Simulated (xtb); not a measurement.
# C2H8AsSi (SMILES C[SiH2][As]C) at GFN1-xTB

We compute a geometry optimisation of C2H8AsSi. 

Program for the calculation: xtb 6.7.1.

6 further runs of the same task are left out: 6 set aside as unsound or not needed.

## (1) The system as given

C2H8AsSi has 12 atoms, charge 0, and is taken as a doublet. As SMILES, `C[SiH2][As]C`. All atoms were displaced at random from a relaxed shape. The run starts from this shape.

Bond lengths: C1–Si2 1.968 Å, Si2–As3 2.255 Å, As3–C4 2.066 Å, C1–H5 1.066 Å, C1–H6 1.171 Å, C1–H7 1.064 Å, Si2–H8 1.493 Å, Si2–H9 1.477 Å, C4–H10 1.085 Å, C4–H11 1.166 Å, C4–H12 1.075 Å. Some angles: C1–Si2–As3 111.3°, Si2–As3–C4 96.3°, C1–Si2–H8 107.1°, C1–Si2–H9 109.6°, As3–Si2–H8 111.1°, As3–Si2–H9 113.0°, Si2–C1–H5 109.6°, Si2–C1–H6 106.1°, Si2–C1–H7 111.3°, As3–C4–H10 107.4°.

## (2) A structure relaxation at GFN1-xTB

The input, input.xyz:

```xyz
12

C     -0.86969000     1.54138000    -0.09560000
Si    -0.37728000     0.18931000     1.24722000
As     1.66802000    -0.66593000     0.83525000
C      1.20256000    -1.49273000    -0.99998000
H     -0.92682000     1.08570000    -1.05713000
H     -1.90704000     1.96982000     0.23883000
H     -0.14522000     2.31866000    -0.14527000
H     -1.42386000    -0.87436000     1.20257000
H     -0.49889000     0.76826000     2.60046000
H      0.81405000    -0.69631000    -1.62590000
H      0.25858000    -2.16463000    -0.86982000
H      2.04052000    -2.01111000    -1.42956000
```

On the command line:

```bash
xtb input.xyz -c 0 --uhf 1 --opt tight --gfn 1 > input.out
```

What it wrote:

```text
* xtb version 6.7.1
[...]
          :  # basis functions                  44          :
[...]
          :  # electrons                        25          :
[...]
          :  Hamiltonian                  GFN1-xTB          :
[...]
          :  net charge                          0          :
          :  unpaired electrons                  1          :
[...]
   *** convergence criteria satisfied after 14 iterations ***
[...]
   *** GEOMETRY OPTIMIZATION CONVERGED AFTER 14 ITERATIONS ***
[...]
   *** convergence criteria satisfied after 3 iterations ***
[...]
         ::                     SUMMARY                     ::
         :::::::::::::::::::::::::::::::::::::::::::::::::::::
         :: total energy             -12.714630197155 Eh    ::
         :: gradient norm              0.000175647105 Eh/a0 ::
         :: HOMO-LUMO gap              3.739476654556 eV    ::
         ::.................................................::
         :: SCC energy               -12.848414298463 Eh    ::
         :: -> electrostatic           0.004343558779 Eh    ::
         :: repulsion energy           0.138193411425 Eh    ::
         :: dispersion energy         -0.004409310117 Eh    ::
         :: halogen bond corr.         0.000000000000 Eh    ::
         :: add. restraining           0.000000000000 Eh    ::
         :: total charge               0.000000000000 e     ::
         :::::::::::::::::::::::::::::::::::::::::::::::::::::
[...]
        13        1.0000           -0.3554288              -9.6717 (HOMO)
        14                         -0.2180055              -5.9322 (LUMO)
[...]
     #   Z sym  total        # sym  WBO       # sym  WBO       # sym  WBO
 ---------------------------------------------------------------------------
     1   6 C    3.951 --     2 Si   1.057     7 H    0.942     5 H    0.940
                             6 H    0.940
     2  14 Si   4.383 --     3 As   1.238     1 C    1.057     9 H    0.930
                             8 H    0.921
     3  33 As   2.367 --     2 Si   1.238     4 C    0.981
     4   6 C    3.993 --    12 H    0.988     3 As   0.981    11 H    0.977
                            10 H    0.975
     5   1 H    1.000 --     1 C    0.940
     6   1 H    1.000 --     1 C    0.940
     7   1 H    1.001 --     1 C    0.942
     8   1 H    0.990 --     2 Si   0.921
     9   1 H    0.988 --     2 Si   0.930
    10   1 H    1.002 --     4 C    0.975
[...]
          | TOTAL ENERGY              -12.714630197155 Eh   |
          | GRADIENT NORM               0.000175647105 Eh/α |
          | HOMO-LUMO GAP               3.739476654556 eV   |
           -------------------------------------------------
[...]
```

Standard error:

```text
normal termination of xtb
```

It also wrote xtbopt.xyz:

```text
12
 energy: -12.714630197155 gnorm: 0.000175647105 xtb: 6.7.1
C           -0.93994340907985        1.54281200091164       -0.01558067858434
Si          -0.39618451568166        0.17702370885896        1.21486991920278
As           1.66273890876451       -0.76271983767401        0.79560716410092
C            1.21681368217541       -1.52758551093212       -0.98906647194310
H           -1.05843842854157        1.16775058841236       -1.03932563467335
H           -1.90009457853875        2.00051679172498        0.25010901030883
H           -0.21903400452542        2.36629869875044       -0.08386228566818
H           -1.51977570802470       -0.75854999302951        1.24898255259165
H           -0.42350103341237        0.79683709102507        2.53645804226933
H            0.97538886385552       -0.74601880048718       -1.70642910019901
H            0.36841109708842       -2.20635960717643       -0.93771863939298
H            2.06854912592060       -2.08194513038434       -1.37297387801237
```

Wall time 0.33 s (1 thread of Intel Xeon at 2.70GHz, shared host).

Step by step:

| step | energy from the first frame kept (eV) |
| --- | --- |
| 0 | 0.0000 |
| 1 | -0.3378 |
| 2 | -0.3638 |
| 3 | -0.3890 |
| 4 | -0.3908 |
| 5 | -0.3924 |
| 6 | -0.3940 |
| 7 | -0.3943 |
| 8 | -0.3943 |
| 9 | -0.3944 |
| 10 | -0.3944 |
| 11 | -0.3945 |
| 12 | -0.3945 |
| 13 | -0.3945 |

After the run. Bond lengths: C1–Si2 1.917 Å, Si2–As3 2.302 Å, As3–C4 1.992 Å, C1–H5 1.097 Å, C1–H6 1.096 Å, C1–H7 1.097 Å, Si2–H8 1.463 Å, Si2–H9 1.460 Å, C4–H10 1.088 Å, C4–H11 1.088 Å, C4–H12 1.086 Å. Some angles: C1–Si2–As3 115.3°, Si2–As3–C4 96.9°, C1–Si2–H8 104.6°, C1–Si2–H9 105.9°, As3–Si2–H8 115.5°, As3–Si2–H9 110.8°, Si2–C1–H5 112.7°, Si2–C1–H6 113.0°, Si2–C1–H7 112.9°, As3–C4–H10 111.4°.

## (3) Summary of results

At GFN1-xTB:

| quantity | value |
| --- | --- |
| total energy at the end | -12.71463 Eh |
| dipole moment | 2.00 D |
| HOMO energy (partly filled) | -9.67 eV |
| LUMO energy | -5.93 eV |
| dispersion energy | -11.58 kJ/mol |

What this shows: At the final geometry: Bond lengths: C1–Si2 1.917 Å, Si2–As3 2.302 Å, As3–C4 1.992 Å, C1–H5 1.097 Å, C1–H6 1.096 Å, C1–H7 1.097 Å, Si2–H8 1.463 Å, Si2–H9 1.460 Å, C4–H10 1.088 Å, C4–H11 1.088 Å, C4–H12 1.086 Å. Some angles: C1–Si2–As3 115.3°, Si2–As3–C4 96.9°, C1–Si2–H8 104.6°, C1–Si2–H9 105.9°, As3–Si2–H8 115.5°, As3–Si2–H9 110.8°, Si2–C1–H5 112.7°, Si2–C1–H6 113.0°, Si2–C1–H7 112.9°, As3–C4–H10 111.4°. The optimisation took 14 steps and changed the energy by -0.394 eV.
